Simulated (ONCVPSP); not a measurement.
**Carbon: generating and testing an ONCV potential**

Aim: build the potential from the settings below, then test how well it stands in for the atom: other configurations, scattering, ghost states and the plane-wave cutoff that it needs.

Program: ONCVPSP 4.0.1.1 (patched build). Reference atom: PBE, scalar-relativistic, spherical and spin-unpolarised. All values are calculated.

### 1 The design

Typed settings, in words:

```
element                 : carbon (C, Z = 6)
type                    : optimised norm-conserving Vanderbilt (ONCV)
frozen core             : [He]
valence charge          : 4
reference configuration : 2s2 2p2
partial waves           : 2s: rc 0.90 bohr, ncon 3, nbas 7, qcut 8.1 1/bohr, 2 projectors, debl 3.6 Ha; 2p: rc 2.75 bohr, ncon 4, nbas 7, qcut 5.6 1/bohr, 2 projectors, debl 0.4 Ha; d scattering state at 0.19 Ha: rc 2.75 bohr, ncon 3, nbas 6, qcut 3.2 1/bohr, 2 projectors, debl 1.5 Ha
local potential         : polynomial inside 0.80 bohr (lpopt 5, dvloc0 1 Ha)
core correction         : Teter function fitted to the true core (icmod 2), fcfact 0.45
```

The outer shells as boxes (Hund's rule for the drawing; the calculation is spin-unpolarised):

```
[He] core
2s [↑↓]
2p [↑ ][↑ ][  ]
```

An earlier all-electron run gives the scale for the radii.

All-electron outer shells of the reference configuration (PBE, scalar-relativistic, ld1.x):

| shell | level (eV) | outermost node (bohr) | outermost maximum (bohr) |
| --- | --- | --- | --- |
| 1s | -273.38 | – | 0.17 |
| 2s | -13.75 | 0.38 | 1.22 |
| 2p | -5.29 | – | 1.20 |

### 2 Generation

C.dat reads:

```
# ATOM AND REFERENCE CONFIGURATION
# atsym  z   nc   nv     iexc    psfile
  C 6.00    1    2        4      upf
#
#   n    l    f
    1    0    2.00
    2    0    2.00
    2    1    2.00
#
# PSEUDOPOTENTIAL AND OPTIMIZATION
# lmax
    2
#
#   l,   rc,      ep,       ncon, nbas, qcut
    0    0.90    0.00    3    7    8.10
    1    2.75    0.00    4    7    5.60
    2    2.75    0.19    3    6    3.20
#
# LOCAL POTENTIAL
# lloc, lpopt,  rc(5),   dvloc0
    4    5    0.80    1.00
#
# VANDERBILT-KLEINMAN-BYLANDER PROJECTORs
# l, nproj, debl
    0    2    3.60
    1    2    0.40
    2    2    1.50
#
# MODEL CORE CHARGE
# icmod, fcfact, rcfact
    2    0.45    0.95
#
# LOG DERIVATIVE ANALYSIS
# epsh1, epsh2, depsh
   -2.00    5.00    0.02
#
# OUTPUT GRID
# rlmax, drl
    6.00    0.01
#
# TEST CONFIGURATIONS
# ncnf
    4
# nvcnf
#   n    l    f
    2
    2    0    2.00
    2    1    1.00
#
    2
    2    0    2.00
    2    1    0.00
#
    2
    2    0    1.00
    2    1    0.00
#
    2
    2    0    0.00
    2    1    4.00
#
```

On the command line:

```console
$ oncvpsp.x < C.dat > C.out
```

What the program wrote to C.out (without the consistency checks and plot data):

```text
ONCVPSP  (Optimized Norm-Conservinng Vanderbilt PSeudopotential)
scalar-relativistic version 4.0.1.1, modified

#   n    l    f        energy (Ha)
    1    0    2.00    -1.0046540E+01
    2    0    2.00    -5.0533470E-01
    2    1    2.00    -1.9423794E-01

Reference configufation results
  iterations    25
  all-electron total energy (Ha)   -3.77648101D+01

Begin loop to  construct optimized pseudo wave functions
and semi-local pseudopoentials for all angular momenta

   Wellstate for l =  0  n =  4
     eigenvalue =   3.0947
     asymptotic potential =   3.5947
     half-point radius =  2.7591

Calculating optimized projector #   1

 for l=   0

    Fraction of norm inside rc  0.146074
    Optimizing pswf for qcut=   8.09 a_B^-1,  ecut=  32.76 Ha
    Residual kinetic energy error=  2.27D-05 Ha

    Energy error per electron        Cutoff
         Ha          eV             Ha
         0.01000     0.27211       13.35
         0.00100     0.02721       20.71
         0.00010     0.00272       26.73
         0.00001     0.00027      146.46

Calculating optimized projector #   2

 for l=   0

    Fraction of norm inside rc  0.063683
    Optimizing pswf for qcut=   8.09 a_B^-1,  ecut=  32.76 Ha
    Residual kinetic energy error=  1.65D-03 Ha

    Energy error per electron        Cutoff
         Ha          eV             Ha
         0.01000     0.27211       14.91
         0.00100     0.02721       55.10
         0.00010     0.00272      233.90

   Wellstate for l =  1  n =  3
     eigenvalue =   0.2058
     asymptotic potential =   0.7058
     half-point radius =  6.7030

Calculating optimized projector #   1

 for l=   1

    Fraction of norm inside rc  0.847961
    Optimizing pswf for qcut=   5.59 a_B^-1,  ecut=  15.64 Ha
    Residual kinetic energy error=  4.93D-08 Ha

    Energy error per electron        Cutoff
         Ha          eV             Ha
         0.01000     0.27211        6.97
         0.00100     0.02721        9.35
         0.00010     0.00272       11.25
         0.00001     0.00027       12.84

Calculating optimized projector #   2

 for l=   1

    Fraction of norm inside rc  0.148557
    Optimizing pswf for qcut=   5.59 a_B^-1,  ecut=  15.64 Ha
    Residual kinetic energy error=  1.90D-07 Ha

    Energy error per electron        Cutoff
         Ha          eV             Ha
         0.01000     0.27211        6.50
         0.00100     0.02721        9.25
         0.00010     0.00272       11.46
         0.00001     0.00027       13.20

   Wellstate for l =  2  n =  3
     eigenvalue =   0.1900
     asymptotic potential =   0.6900
     half-point radius =  8.7389

   Wellstate for l =  2  n =  5
     eigenvalue =   1.6900
     asymptotic potential =   2.1900
     half-point radius =  5.3581

Calculating optimized projector #   1

 for l=   2

    Fraction of norm inside rc  0.064329
    Optimizing pswf for qcut=   3.21 a_B^-1,  ecut=   5.14 Ha
    Residual kinetic energy error=  1.85D-05 Ha

    Energy error per electron        Cutoff
         Ha          eV             Ha
         0.01000     0.27211        0.86
         0.00100     0.02721        2.31
         0.00010     0.00272        3.97
         0.00001     0.00027        5.99

Calculating optimized projector #   2

 for l=   2

    Fraction of norm inside rc  0.221872
    Optimizing pswf for qcut=   3.21 a_B^-1,  ecut=   5.14 Ha
    Residual kinetic energy error=  8.98D-03 Ha

    Energy error per electron        Cutoff
         Ha          eV             Ha
         0.01000     0.27211        4.99
         0.00100     0.02721       10.62
         0.00010     0.00272       22.12
         0.00001     0.00027       31.63

Construct Vanderbilt / Kleinmman-Bylander projectors

B matrix Hermiticity error, ll=   0
   1   2   -1.3131E-04

  Orthonormal projector coefficients  1.5283E+01  3.6284E+00

B matrix Hermiticity error, ll=   1
   1   2    8.0017E-06

  Orthonormal projector coefficients -9.1113E-01 -7.5316E-01

B matrix Hermiticity error, ll=   2
   1   2   -7.8993E-06

  Orthonormal projector coefficients -1.6269E+01 -9.0708E-01

Model core correction analysis
  based on d2Exc/dn_idn_j

d2excae - all-electron derivatives

   -5.038905D-02   -4.242127D-02
   -4.242534D-02   -3.933224D-02

d2excps - pseudofunction derivatives with no core correction

   -5.004582D-02   -4.411962D-02
   -4.412222D-02   -4.060886D-02

rms 2nd derivative error    1.370344E-03

amplitude prefactor, scale prefactor
   10.5230    1.1923

d2excps - pseudofunction derivatives with core correction

   -5.015826D-02   -4.443014D-02
   -4.443210D-02   -4.098272D-02

rms 2nd derivative error    1.646210E-03

Pseudoatom total energy   -5.305312

Diagnostic tests using Vanderbilt-Kleinman-Bylander pseudopotentials
  1 or more projectors used as specified by nproj input data

   l    rcore       rmatch      e in        delta e   norm test  slope test

   0   0.9004558   0.9277956  -0.5053347  -0.0000314   0.9999667   1.0000831
   0   0.9004558   0.9277956   3.0946653   0.0009645   1.0001036   1.0001036

   1   2.7560356   2.8397148  -0.1942379  -0.0000002   1.0000169   1.0000191
   1   2.7560356   2.8397148   0.2057621   0.0000005   1.0000360   1.0000360

   2   2.7560356   2.8397148   0.1900000  -0.0000267   0.9999782   0.9999782
   2   2.7560356   2.8397148   1.6900000  -0.0000244   1.0000332   1.0000332

 Testing for bound ghosts
   n   l    E NL Schr. Eq   E Basis Diag.   E Cutoff

   1   0       -0.505366       -0.365300    228.95

   2   1       -0.194238       -0.194068     29.30

       2                       -9.367072     23.82  WARNING - GHOST(-)

 Testing for highly-localized positive-energy ghosts
       l    <radius>/rc     E Basis Diag.   E Cutoff

Test configuration 0

   n   l     f        eae           eps        diff
   1   0  2.0000  -10.04653975
   2   0  2.0000   -0.50533470   -0.50536609   -3.14D-05
   2   1  2.0000   -0.19423794   -0.19423816   -2.22D-07

    Total energies and differences
      AE_ref= -3.77648101D+01  AE_tst= -3.77648101D+01  dif=  0.00D+00
      PS_ref= -5.30531195D+00  PS_tst= -5.30531195D+00  dif=  5.33D-15
      PSP excitation error= -5.33D-15

Test configuration 1

   n   l     f        eae           eps        diff
   1   0  2.0000  -10.59828850
   2   0  2.0000   -0.94660504   -0.94197763    4.63D-03
   2   1  1.0000   -0.62491307   -0.61420102    1.07D-02

    Total energies and differences
      AE_ref= -3.77648101D+01  AE_tst= -3.73656641D+01  dif=  3.99D-01
      PS_ref= -5.30531195D+00  PS_tst= -4.91000123D+00  dif=  3.95D-01
      PSP excitation error=  3.84D-03

Test configuration 2

   n   l     f        eae           eps        diff
   1   0  2.0000  -11.33875003
   2   0  2.0000   -1.48389780   -1.45949813    2.44D-02

    Total energies and differences
      AE_ref= -3.77648101D+01  AE_tst= -3.64779494D+01  dif=  1.29D+00
      PS_ref= -5.30531195D+00  PS_tst= -4.04822296D+00  dif=  1.26D+00
      PSP excitation error=  2.98D-02

Test configuration 3

   n   l     f        eae           eps        diff
   1   0  2.0000  -12.19649715
   2   0  1.0000   -2.06185373   -2.02737244    3.45D-02

    Total energies and differences
      AE_ref= -3.77648101D+01  AE_tst= -3.47068548D+01  dif=  3.06D+00
      PS_ref= -5.30531195D+00  PS_tst= -2.30637261D+00  dif=  3.00D+00
      PSP excitation error=  5.90D-02

Test configuration 4

   n   l     f        eae           eps        diff
   1   0  2.0000  -10.11432822
   2   1  4.0000   -0.22387395   -0.22847929   -4.61D-03

    Total energies and differences
      AE_ref= -3.77648101D+01  AE_tst= -3.71409851D+01  dif=  6.24D-01
      PS_ref= -5.30531195D+00  PS_tst= -4.67834958D+00  dif=  6.27D-01
      PSP excitation error= -3.14D-03
```

It took 2.8 s on 1 thread of Neoverse-V2, shared host.

Partial waves on a coarse radial grid (AE all-electron, PS pseudo):

| r (bohr) | 2s AE | 2s PS |
| --- | --- | --- |
| 0.138 | -0.3500 | 0.0617 |
| 0.275 | -0.1989 | 0.1465 |
| 0.413 | 0.0736 | 0.2650 |
| 0.550 | 0.3305 | 0.4083 |
| 0.688 | 0.5348 | 0.5549 |
| 0.825 | 0.6782 | 0.6793 |
| 0.963 | 0.7674 | 0.7674 |
| 1.100 | 0.8110 | 0.8110 |
| 1.238 | 0.8203 | 0.8204 |
| 1.375 | 0.8048 | 0.8048 |
| 1.513 | 0.7720 | 0.7720 |
| 1.650 | 0.7287 | 0.7287 |
| 1.788 | 0.6787 | 0.6787 |
| 1.925 | 0.6263 | 0.6263 |
| 2.062 | 0.5733 | 0.5733 |
| 2.200 | 0.5211 | 0.5211 |
| 2.338 | 0.4711 | 0.4711 |
| 2.475 | 0.4244 | 0.4244 |
| 2.613 | 0.3807 | 0.3807 |
| 2.750 | 0.3407 | 0.3407 |
| 2.888 | 0.3039 | 0.3039 |
| 3.025 | 0.2707 | 0.2707 |
| 3.162 | 0.2407 | 0.2407 |
| 3.300 | 0.2135 | 0.2135 |
| 3.438 | 0.1891 | 0.1891 |
| 3.575 | 0.1674 | 0.1674 |

Densities times 4π (e/bohr³); a dash where the program caps the true core:

| r (bohr) | pseudo valence | true core | model core |
| --- | --- | --- | --- |
| 0.138 | 0.4714 | – | 19 |
| 0.413 | 1.34 | 13.67 | 6.91 |
| 0.688 | 2.241 | 0.7152 | 0.7046 |
| 0.963 | 2.268 | 0.04128 | 0.004582 |
| 1.238 | 1.643 | 0.002532 | 0.0002987 |
| 1.513 | 0.9999 | 0.0001619 | 1.944e-05 |
| 1.788 | 0.5625 | 1.067e-05 | 3.335e-07 |
| 2.062 | 0.3115 | 7.498e-07 | 1.498e-07 |
| 2.338 | 0.1739 | 4.991e-08 | 0 |
| 2.613 | 0.09897 | 0 | 0 |
| 2.888 | 0.05708 | 0 | 0 |
| 3.162 | 0.03339 | 0 | 0 |
| 3.438 | 0.01972 | 0 | 0 |

### 3 The configuration tests of the same run

The tests as a table, with energies relative to 2s2 2p2.

| valence configuration | charge | ΔE all-electron (eV) | error AE − PS (meV) |
| --- | --- | --- | --- |
| 2s2 2p1 | +1 | 10.861 | +104 |
| 2s2 2p0 | +2 | 35.018 | +811 |
| 2s1 2p0 | +3 | 83.211 | +1605 |
| 2s0 2p4 | 0 | 16.975 | -85 |

### 4 Does it scatter like the atom?

Taken from the files of the generation run. The phase is arctan(r·R′/R) of the radial function R, unwrapped, with energies in Ha. A pole is an energy at which the radial function vanishes at the test radius. The pseudo phase is shifted by a multiple of π to meet the all-electron one at the reference energy. Levels narrower than the energy grid can be missing from the poles. The last column is the largest difference on the grid between −0.5 and +0.5 Ha.

| channel | radius (bohr) | reference (Ha) | poles AE | poles PS | window around the reference with phases within 0.05 rad (Ha) | largest difference near zero (rad) |
| --- | --- | --- | --- | --- | --- | --- |
| s | 0.91 | -0.51 | none | none | the whole range | 0.000 |
| p | 2.79 | -0.19 | -0.04, 1.94 | -0.04, 1.92 | below 2.9 | 0.000 |
| d | 2.79 | 0.19 | 1.34, 4.04 | 1.35 | below 2.2 | 0.001 |

Phases (rad) along the scan:

| E (Ha) | d AE | d PS | p AE | p PS |
| --- | --- | --- | --- | --- |
| -1.98 | 1.366 | 1.368 | 1.345 | 1.345 |
| -1.62 | 1.343 | 1.345 | 1.313 | 1.312 |
| -1.26 | 1.311 | 1.313 | 1.262 | 1.262 |
| -0.90 | 1.263 | 1.265 | 1.165 | 1.165 |
| -0.54 | 1.182 | 1.184 | 0.853 | 0.853 |
| -0.18 | 1.009 | 1.010 | -1.238 | -1.238 |
| 0.18 | 0.449 | 0.449 | -1.861 | -1.861 |
| 0.54 | -0.865 | -0.862 | -2.694 | -2.695 |
| 0.90 | -1.357 | -1.354 | -4.167 | -4.170 |
| 1.26 | -1.540 | -1.538 | -4.510 | -4.512 |
| 1.62 | -1.673 | -1.673 | -4.639 | -4.642 |
| 1.98 | -1.883 | -1.877 | -4.722 | -4.726 |
| 2.34 | -2.938 | -2.722 | -4.800 | -4.808 |
| 2.70 | -4.312 | -4.183 | -4.916 | -4.937 |
| 3.06 | -4.537 | -4.465 | -5.258 | -5.367 |
| 3.42 | -4.625 | -4.564 | -7.016 | -7.161 |
| 3.78 | -4.680 | -4.618 | -7.581 | -7.600 |
| 4.14 | -4.724 | -4.653 | -7.713 | -7.718 |
| 4.50 | -4.769 | -4.679 | -7.776 | -7.776 |
| 4.86 | -4.827 | -4.700 | -7.817 | -7.815 |

### 5 Convergence and ghost test

Read off the output, the cutoffs (Ha) at which the residual kinetic energy of the hardest occupied pseudo-wave falls to 1 and 0.1 mHa per electron: 21 Ha and 27 Ha.

The program's own ghost test: GHOST(-) flagged for d at -254.9 eV; no localised positive-energy state flagged.

Cutoff (Ha) at which the first wave of each channel reaches a given error (Ha per electron):

| error | s | p | d |
| --- | --- | --- | --- |
| 1.0e-02 | 13.3 | 7.0 | 0.9 |
| 3.2e-03 | 17.3 | 8.3 | 1.4 |
| 1.0e-03 | 20.7 | 9.4 | 2.3 |
| 3.2e-04 | 23.7 | 10.4 | 3.2 |
| 1.0e-04 | 26.7 | 11.3 | 4.0 |
| 3.2e-05 | 30.8 | 12.1 | 4.9 |
| 1.0e-05 | 146.5 | 12.8 | 6.0 |

### 6 Summary of results

```
                                                quantity                   value
  cutoffs for 1 and 0.1 mHa per electron, occupied waves         21 Ha and 27 Ha
                                            bound ghosts         d at -254.89 eV
                                          GHOST(+) flags      none at low energy
                            largest test error (AE − PS)  +1605 meV, for 2s1 2p0
largest phase difference near zero energy, channels read               0.001 rad
 rms error of d²Exc/dn², without and with the model core       1.37 and 1.65 mHa
```

It has a bound ghost (d), a state that the atom doesn't have, and that rules the file out. By total energies transferability is poor: the largest error is 1605 meV on 83.2 eV, for 2s1 2p0. That test lies far up in energy; among those under 40 eV, nearer to bonding, the largest error is 811 meV. It counts as of middling hardness, with 21 Ha needed at the looser tolerance. At the looser tolerance the 2s wave is the slowest; 2p needs 9 Ha. Near zero energy the phases of the channels with partial waves agree within 0.001 rad. All of this concerns the isolated atom, not yet a solid.
